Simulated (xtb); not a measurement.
# CH7BGeO (SMILES B[O][GeH2][CH3]): a chain of runs, part 2 of 2

xtb 6.7.1 later snapshot. The steps go on from the part before.

**3. An optimisation with harmonic vibrations at GFN2-xTB (ALPB acetone) (run 4)**

File .CHRG:

```
0
```

File .UHF:

```
0
```

File struc.xyz:

```xyz
11
start
B     -0.797300     1.710400     0.536700
O     -1.052400     0.453600     1.162500
Ge     0.354300    -0.518800     0.705300
C      0.304100    -1.123000    -1.124600
H     -1.264100     1.945500    -0.579400
H     -0.295700     2.638500     1.107800
H      1.716400     0.308100     0.891800
H      0.502900    -1.738900     1.644600
H      1.107800    -1.751400    -1.332000
H      0.201500    -0.257200    -1.778600
H     -0.712200    -1.723700    -1.213700
```

The run is started by

```console
$ xtb struc.xyz --ohess tight --alpb acetone --parallel 1 | tee xtb.out
```

Output, cut to the lines that bear on the results:

```text
* xtb version 6.7.1
[...]
      * Solvation model:               ALPB
        Solvent                        acetone
[...]
        Solvent mass                       5.8080E+01 g/mol
[...]
          :  # basis functions                  29          :
[...]
          :  # electrons                        24          :
[...]
          :  Hamiltonian                  GFN2-xTB          :
[...]
          :  net charge                          0          :
          :  unpaired electrons                  0          :
[...]
   *** convergence criteria satisfied after 13 iterations ***
[...]
   *** GEOMETRY OPTIMIZATION CONVERGED AFTER 31 ITERATIONS ***
[...]
   *** convergence criteria satisfied after 3 iterations ***
[...]
         ::                     SUMMARY                     ::
         :::::::::::::::::::::::::::::::::::::::::::::::::::::
         :: total energy             -13.001542863755 Eh    ::
         :: w/o Gsasa/hb/shift       -12.992219048182 Eh    ::
         :: gradient norm              0.000398833340 Eh/a0 ::
         :: HOMO-LUMO gap              5.285852553517 eV    ::
         ::.................................................::
         :: SCC energy               -13.115305628471 Eh    ::
         :: -> isotropic ES            0.043430292834 Eh    ::
         :: -> anisotropic ES          0.000756856023 Eh    ::
         :: -> anisotropic XC          0.002973105100 Eh    ::
         :: -> dispersion             -0.005384514105 Eh    ::
         :: -> Gsolv                  -0.011922396682 Eh    ::
         ::    -> Gelec               -0.002598581109 Eh    ::
         ::    -> Gsasa               -0.013624707739 Eh    ::
         ::    -> Ghb                 -0.001623249098 Eh    ::
         ::    -> Gshift               0.005924141264 Eh    ::
[...]
        12        2.0000           -0.4029099             -10.9637 (HOMO)
        13                         -0.2086584              -5.6779 (LUMO)
[...]
molecular dipole:
                 x           y           z       tot (Debye)
 q only:        0.510      -1.172      -0.630
   full:        0.347      -0.999      -0.728       3.263
molecular quadrupole (traceless):
[...]
          | TOTAL ENERGY              -13.001542864304 Eh   |
          | TOTAL ENTHALPY            -12.919716734210 Eh   |
          | TOTAL FREE ENERGY         -12.959602105008 Eh   |
          | GRADIENT NORM               0.000398879384 Eh/α |
[...]
```

Standard error:

```text
normal termination of xtb
```

It also wrote vibspectrum:

```text
$vibrational spectrum
#  mode     symmetry     wave number   IR intensity    selection rules
#                         cm**(-1)      (km*mol⁻¹)        IR
     1                      -0.00         0.00000          -
     2                      -0.00         0.00000          -
     3                       0.00         0.00000          -
     4                       0.00         0.00000          -
     5                       0.00         0.00000          -
     6                       0.00         0.00000          -
     7        a             97.88         1.80257         YES
     8        a             99.35         0.52546         YES
     9        a            122.34         0.10253         YES
    10        a            212.82        12.82980         YES
    11        a            241.33         0.72083         YES
    12        a            407.85        47.64192         YES
    13        a            427.65       121.59659         YES
    14        a            571.44        38.30652         YES
    15        a            626.64        56.00683         YES
    16        a            677.44       161.42500         YES
    17        a            780.80       235.50245         YES
    18        a            793.53       104.41269         YES
    19        a            803.03       216.46232         YES
    20        a            889.53       175.33715         YES
    21        a            965.72        88.08669         YES
    22        a           1201.01        12.36007         YES
    23        a           1301.63        16.55798         YES
    24        a           1338.52       590.22053         YES
    25        a           1423.74         5.39175         YES
    26        a           1428.65         0.94350         YES
    27        a           1906.36       278.28957         YES
    28        a           1949.51       624.87077         YES
    29        a           2453.16       409.01540         YES
    30        a           2482.55       332.94353         YES
    31        a           2994.23         9.39364         YES
    32        a           2998.29        12.93267         YES
    33        a           3032.76         5.54411         YES
$end
```

It also wrote xtbopt.xyz:

```text
11
 energy: -13.001542863755 gnorm: 0.000398833340 xtb: 6.7.1
B           -0.98857095152966        1.84365115630117        0.60758771015320
O           -0.15010388190359        0.93021503246066        1.04162611496045
Ge           0.67975799762288       -0.58599559621109        0.64858036300638
C            0.30214299024831       -1.19643142973197       -1.18937164943132
H           -1.49514615307803        1.80072015980016       -0.46291698901081
H           -1.23998584024395        2.74793582551686        1.33052410024121
H            2.11078219448628       -0.19328886471177        0.92042055667120
H            0.16806653059230       -1.48090375321422        1.75001979149794
H            0.81718470483950       -2.12730891876390       -1.40707323705052
H            0.62924306324936       -0.44312997552188       -1.90446112003385
H           -0.76807088100286       -1.35236394222887       -1.31453576963482
```

Wall time 0.28 s (1 thread of Arm Neoverse V2, shared host).

**4. Results**

This closing draws on all 2 parts.

| quantity | value |
| --- | --- |
| run 1, GFN2-xTB: total energy at the end | -13.00144 Eh |
| run 1, GFN2-xTB: dipole moment | 3.25 D |
| run 1, GFN2-xTB: HOMO energy | -10.97 eV |
| run 1, GFN2-xTB: LUMO energy | -5.69 eV |
| run 1, GFN2-xTB: HOMO–LUMO gap | 5.28 eV |
| run 1, GFN2-xTB: dispersion energy | -14.14 kJ/mol |
| run 1, GFN2-xTB: solvent term in the energy | -31.3 kJ/mol |
| run 1, GFN2-xTB: mean polarisability (D4 model) | 63.9 bohr³ |
| run 4, GFN2-xTB: total energy at the end | -13.00154 Eh |
| run 4, GFN2-xTB: dipole moment | 3.26 D |
| run 4, GFN2-xTB: HOMO energy | -10.96 eV |
| run 4, GFN2-xTB: LUMO energy | -5.68 eV |
| run 4, GFN2-xTB: HOMO–LUMO gap | 5.29 eV |
| run 4, GFN2-xTB: lowest harmonic wavenumber | 98 cm⁻¹ |
| run 4, GFN2-xTB: highest harmonic wavenumber | 3033 cm⁻¹ |
| run 4, GFN2-xTB: zero-point energy | 192.8 kJ/mol |

In words: All 27 modes (run 4, GFN2-xTB) are real, so the shape is a minimum at this level.
